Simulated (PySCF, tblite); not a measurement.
# C₃H₆AlClS₂: geometry, infrared bands and NMR shifts

Aim: predict the infrared bands and NMR shifts of C₃H₆AlClS₂ (`C[C@@H]1C[S][Al]([Cl])[S]1`).

The runs use tblite 0.8.0 and PySCF 2.14.0, with density-fitted response routines of our own; the level of theory stands in each step. All values are computed, except where a source is named. Atoms count from 0, in the outputs and in this text.

## 1. The starting structure

13 atoms, charge 0, multiplicity 1; geometry from: force field or distance geometry start.

Bonds of the start (Å): C0–C1 1.50, C1–C2 1.50, C2–S3 1.82, S3–Al4 2.31, Al4–Cl5 2.22, Al4–S6 2.30, S6–C1 1.84, C0–H7 1.11, C0–H8 1.12, C0–H9 1.13, C1–H10 1.11, C2–H11 1.13, C2–H12 1.12.

## 2. Optimising the geometry with GFN2-xTB

Job settings and geometry (Å):

```
{"job": {"kind": "relax", "xc": "GFN2-xTB", "basis": "xTB"}, "charge": 0, "multiplicity": 1}
C     -1.261700     1.323000     0.172500
C     -0.132700     0.361500    -0.017700
C     -0.540500    -0.978700    -0.549100
S      0.948200    -1.840100    -1.138900
Al     2.248100    -1.388800     0.715100
Cl     4.334900    -0.690000     0.403900
S      0.694400     0.053900     1.597300
H     -1.790100     1.552100    -0.782200
H     -0.846700     2.306400     0.504500
H     -2.005000     0.974700     0.948700
H      0.683000     0.777400    -0.652900
H     -1.228400    -0.875100    -1.434900
H     -1.107700    -1.575800     0.216100
```

Run with:

```bash
$ OMP_NUM_THREADS=1 python probes_run.py task.json out
```

The driver reads the jobs from task.json and runs them one after another.

The program printed:

```text
step      E/eV     max force
  0    -590.15060    2.312
  1    -590.40519    2.063
  2    -590.68194    1.503
  3    -590.78977    1.575
  4    -590.92546    1.115
  5    -590.97932    0.606
  6    -591.02418    0.627
  7    -591.05183    0.571
  8    -591.06700    0.378
  9    -591.07396    0.225
 10    -591.07775    0.234
 11    -591.08230    0.222
 12    -591.08862    0.216
 13    -591.09559    0.221
 14    -591.10196    0.255
 15    -591.10848    0.264
 16    -591.11651    0.264
 17    -591.12465    0.294
 18    -591.13141    0.270
 19    -591.13728    0.286
 20    -591.14431    0.236
 21    -591.15431    0.289
 22    -591.16676    0.321
 23    -591.17789    0.283
 24    -591.18567    0.291
 25    -591.19300    0.265
 26    -591.20092    0.271
 27    -591.20757    0.201
 28    -591.21238    0.207
 29    -591.21551    0.181
 30    -591.21896    0.179
 31    -591.22219    0.125
 32    -591.22509    0.112
 33    -591.22642    0.096
 34    -591.22829    0.101
 35    -591.22994    0.107
 36    -591.23195    0.116
 37    -591.23409    0.146
 38    -591.23633    0.123
 39    -591.23814    0.102
 40    -591.23944    0.082
 41    -591.24042    0.080
 42    -591.24138    0.110
 43    -591.24255    0.120
 44    -591.24414    0.127
 45    -591.24592    0.119
 46    -591.24770    0.117
 47    -591.24934    0.087
 48    -591.25054    0.091
 49    -591.25135    0.064
 50    -591.25190    0.053
 51    -591.25222    0.037
 52    -591.25242    0.046
 53    -591.25259    0.039
 54    -591.25278    0.040
 55    -591.25294    0.036
 56    -591.25303    0.023
 57    -591.25309    0.019
 58    -591.25314    0.025
 59    -591.25322    0.031
 60    -591.25337    0.033
 61    -591.25355    0.047
 62    -591.25374    0.044
 63    -591.25388    0.026
 64    -591.25396    0.020
 65    -591.25402    0.019
 66    -591.25407    0.021
 67    -591.25412    0.017
 68    -591.25416    0.017
 69    -591.25422    0.023
 70    -591.25429    0.026
 71    -591.25439    0.027
 72    -591.25448    0.025
 73    -591.25456    0.025
 74    -591.25461    0.022
 75    -591.25467    0.021
 76    -591.25472    0.017
 77    -591.25475    0.015
 78    -591.25477    0.009
```

Step by step: (not every step is listed)

| step | energy from step 0 (eV) | largest force (eV/Å) |
| --- | --- | --- |
| 0 | 0.0000 | 2.3118 |
| 1 | -0.2546 | 2.0634 |
| 2 | -0.5313 | 1.5033 |
| 3 | -0.6392 | 1.5751 |
| 4 | -0.7749 | 1.1147 |
| 5 | -0.8287 | 0.6060 |
| 6 | -0.8736 | 0.6273 |
| 7 | -0.9012 | 0.5715 |
| 8 | -0.9164 | 0.3784 |
| 14 | -0.9514 | 0.2553 |
| 20 | -0.9937 | 0.2357 |
| 26 | -1.0503 | 0.2707 |
| 32 | -1.0745 | 0.1118 |
| 38 | -1.0857 | 0.1229 |
| 44 | -1.0935 | 0.1271 |
| 50 | -1.1013 | 0.0532 |
| 56 | -1.1024 | 0.0234 |
| 62 | -1.1031 | 0.0437 |
| 68 | -1.1036 | 0.0170 |
| 73 | -1.1040 | 0.0249 |
| 74 | -1.1040 | 0.0220 |
| 75 | -1.1041 | 0.0211 |
| 76 | -1.1041 | 0.0171 |
| 77 | -1.1041 | 0.0148 |
| 78 | -1.1042 | 0.0093 |

Close pairs (by a distance rule), those that changed most:

| bond | before (Å) | after (Å) | change (Å) |
| --- | --- | --- | --- |
| Al4–Cl5 | 2.223 | 2.013 | -0.210 |
| S3–Al4 | 2.309 | 2.208 | -0.100 |
| Al4–S6 | 2.296 | 2.204 | -0.092 |
| C0–H9 | 1.130 | 1.087 | -0.042 |
| C2–H11 | 1.126 | 1.091 | -0.035 |
| C2–H12 | 1.124 | 1.090 | -0.034 |
| C0–H8 | 1.118 | 1.087 | -0.031 |
| C0–H7 | 1.115 | 1.088 | -0.026 |

The end geometry stands in the next job.

## 3. Harmonic vibrations with GFN2-xTB

Job settings and geometry (Å):

```
{"job": {"kind": "ir", "xc": "GFN2-xTB", "basis": "xTB"}, "charge": 0, "multiplicity": 1}
C     -1.381354     1.248461     0.274237
C     -0.104743     0.540973    -0.152941
C     -0.415927    -0.882176    -0.603119
S      1.045725    -1.845585    -1.176057
Al     2.317171    -1.049719     0.444771
Cl     4.145405    -1.673698     1.009738
S      1.091918     0.585516     1.272057
H     -2.086727     1.279990    -0.554142
H     -1.155784     2.264762     0.585712
H     -1.840357     0.726825     1.110726
H      0.369037     1.089797    -0.971069
H     -1.091886    -0.844439    -1.458497
H     -0.896866    -1.440219     0.200855
```

The program printed:

```text
mode    cm-1     km/mol
  1      51.7      3.19
  2      87.0      3.77
  3     137.4      0.70
  4     176.2     18.04
  5     198.6      9.87
  6     213.7      0.17
  7     278.5      2.01
  8     355.2      0.67
  9     382.3      0.34
 10     388.9      3.23
 11     521.6     75.09
 12     607.2      3.87
 13     657.8    141.90
 14     726.9      5.08
 15     870.3      1.47
 16     929.7      1.74
 17    1012.4      4.86
 18    1076.5      1.81
 19    1099.7      1.15
 20    1131.0      6.18
 21    1225.1      8.84
 22    1238.7     20.05
 23    1288.1      2.37
 24    1405.2     12.54
 25    1439.0      2.53
 26    1475.3      7.22
 27    1488.2      4.14
 28    2938.0      8.34
 29    2975.2      7.22
 30    2981.8      5.40
 31    3022.7     22.67
 32    3041.9     13.71
 33    3052.3      5.65
```

The strongest bands and the atoms that carry them (share of the mass-weighted mode):

| cm⁻¹ | km/mol | atoms |
| --- | --- | --- |
| 176 | 18.0 | Al4 74 % |
| 199 | 9.9 | Cl5 29 %, S6 19 %, S3 17 %, Al4 14 % |
| 522 | 75.1 | Al4 51 %, S6 24 %, S3 19 % |
| 658 | 141.9 | Al4 67 %, Cl5 24 % |
| 1239 | 20.1 | H10 48 %, H12 20 %, C1 11 % |
| 1405 | 12.5 | H7 28 %, H8 26 %, H9 26 %, C0 18 % |
| 3023 | 22.7 | H7 93 % |
| 3042 | 13.7 | H9 89 % |

## 4. NMR shieldings: PBE0/pcSseg-1

Same as in step 3 but for these lines:

```diff
@@ -1,2 +1,2 @@
-{"job": {"kind": "ir", "xc": "GFN2-xTB", "basis": "xTB"}, "charge": 0, "multiplicity": 1}
+{"job": {"kind": "nmr", "xc": "PBE0", "basis": "pcSseg-1"}, "charge": 0, "multiplicity": 1}
 C     -1.381354     1.248461     0.274237
```

Level: GIAO PBE0/pcSseg-1 NMR shielding, non-relativistic, gas phase.

The program printed:

```text
coarse grid: 13480 points
cycle   1  E = -1616.2505010017  dE =  7.305e-01  |g| = 3.956e-01  |ddm| = 3.474e+00
cycle   2  E = -1616.2440203649  dE =  6.481e-03  |g| = 4.535e-01  |ddm| = 1.038e+00
cycle   3  E = -1616.2992308090  dE = -5.521e-02  |g| = 4.336e-02  |ddm| = 5.709e-01
cycle   4  E = -1616.2996765066  dE = -4.457e-04  |g| = 1.763e-02  |ddm| = 8.225e-02
cycle   5  E = -1616.2997656951  dE = -8.919e-05  |g| = 2.828e-03  |ddm| = 2.655e-02
cycle   6  E = -1616.2997672535  dE = -1.558e-06  |g| = 1.595e-03  |ddm| = 5.326e-03
final grid: 112984 points
cycle   7  E = -1616.3444508841  dE = -2.466e-05  |g| = 1.039e-02  |ddm| = 2.873e-02
cycle   8  E = -1616.3444228877  dE =  2.800e-05  |g| = 1.446e-02  |ddm| = 2.387e-02
cycle   9  E = -1616.3444765156  dE = -5.363e-05  |g| = 1.333e-03  |ddm| = 1.570e-02
cycle  10  E = -1616.3444769637  dE = -4.481e-07  |g| = 2.539e-04  |ddm| = 1.705e-03
cycle  11  E = -1616.3444769802  dE = -1.651e-08  |g| = 3.883e-05  |ddm| = 2.773e-04
cycle  12  E = -1616.3444769805  dE = -3.515e-10  |g| = 1.652e-05  |ddm| = 7.118e-05
converged SCF energy = -1616.3444769805

GIAO shielding tensors (ppm)
atom      isotropic    diamagn.    paramagn.     s11        s22        s33       span
  0 C      160.534     246.950     -86.416    142.971    150.769    187.861     44.890
  1 C      132.457     251.117    -118.659     99.414    143.802    154.156     54.742
  2 C      141.051     251.422    -110.370    109.435    147.605    166.114     56.679
  3 S      589.153    1057.014    -467.861    489.858    614.097    663.505    173.648
  4 Al     342.320     796.303    -453.983    309.572    335.244    382.143     72.571
  5 Cl     951.007    1148.077    -197.070    830.746    984.737   1037.537    206.792
  6 S      566.978    1058.355    -491.377    476.942    534.016    689.976    213.034
  7 H       30.383      29.725       0.658     25.366     27.619     38.162     12.796
  8 H       29.929      29.393       0.536     24.511     27.932     37.343     12.832
  9 H       30.431      30.130       0.301     26.834     28.661     35.797      8.963
 10 H       28.494      32.773      -4.279     25.175     26.494     33.813      8.638
 11 H       28.827      31.519      -2.692     21.913     28.794     35.772     13.859
 12 H       29.231      31.981      -2.750     23.581     29.022     35.091     11.510
```

It took 29 s on 1 thread of Arm Neoverse V1, shared host; peak memory 0.81 GiB.

The references, computed at this level on geometries of the same kind, shield at (ppm): ¹H TMS 31.72, ¹³C TMS 186.9, ³³S CS2 504, ²⁷Al AlH4- 490.0, ³⁵Cl HCl 950. Their shielding less the atom's gives the shift. The references are single molecules in the gas phase. Shifts against hydride references such as AlH4− lie on their own scale. Atoms listed in one row are averaged.

| atoms | environment | σ (ppm) | δ (ppm) |
| --- | --- | --- | --- |
| C1 | sp3 CH bonded to S | 132.5 | 54.5 |
| C2 | sp3 CH2 bonded to S | 141.1 | 45.9 |
| C0 | methyl carbon | 160.5 | 26.4 |
| H10 | hydrogen on an sp3 CH bonded to S | 28.49 | 3.22 |
| H11 | hydrogen on an sp3 CH2 bonded to S | 28.83 | 2.89 |
| H12 | hydrogen on an sp3 CH2 bonded to S | 29.23 | 2.49 |
| H7, H8, H9 | hydrogen on a methyl carbon | 30.25 | 1.47 |
| S6 | sulfur bonded to C, Al, in a 5-membered ring | 567 | -63 |
| S3 | sulfur bonded to C, Al, in a 5-membered ring | 589 | -85 |
| Al4 | aluminium bonded to Cl, 2 S, in a 5-membered ring | 342.3 | 147.6 |
| Cl5 | chlorine bonded to Al | 951 | -1 |

The run also stored atomic charges by several schemes (e):

| atoms | Mulliken | IAO | Hirshfeld | ESP fit |
| --- | --- | --- | --- | --- |
| C0 | -0.20 | -0.42 | -0.12 | -0.43 |
| C1 | -0.42 | -0.15 | -0.02 | 0.18 |
| C2 | -0.27 | -0.32 | -0.07 | -0.32 |
| S3 | -0.28 | -0.23 | -0.16 | -0.36 |
| Al4 | 0.86 | 0.76 | 0.42 | 0.70 |
| Cl5 | -0.31 | -0.31 | -0.16 | -0.22 |
| S6 | -0.26 | -0.25 | -0.15 | -0.39 |

Mayer bond orders: C0–C1 1.02, C1–C2 0.96, C2–S3 0.99, S3–Al4 0.98, Al4–Cl5 1.06, Al4–S6 0.99, S6–C1 0.99.

Ring of atoms C1, C2, S3, Al4, S6: NICS(0) -8.3, NICS(1) -4.5, NICS(1)zz 0.2 ppm (means of both faces).

## 5. Summary of results

```
                                                              quantity                       value
                             strongest single infrared mode (GFN2-xTB)        658 cm⁻¹, 142 km/mol
                                          zero-point energy (GFN2-xTB)               55.0 kcal/mol
                                ¹³C shifts against TMS (PBE0/pcSseg-1)        54.5, 45.9, 26.4 ppm
¹H shifts against TMS (PBE0/pcSseg-1, means over atoms taken as alike)  3.22, 2.89, 2.49, 1.47 ppm
                                ³³S shifts against CS2 (PBE0/pcSseg-1)                -63, -85 ppm
                             ²⁷Al shifts against AlH4- (PBE0/pcSseg-1)                   147.6 ppm
                               ³⁵Cl shifts against HCl (PBE0/pcSseg-1)                      -1 ppm
```

**Reading.** Relaxing lowered the energy by 1.104 eV in 78 steps; the close pair that moved most is Al4–Cl5, from 2.223 to 2.013 Å. All 33 modes are real, so the xTB geometry is a minimum. The strongest single mode, at 658 cm⁻¹, moves mainly Al4. GFN2-xTB is a fitted tight-binding method: band positions and strengths are rough. Its intensities can rank the bands wrongly.
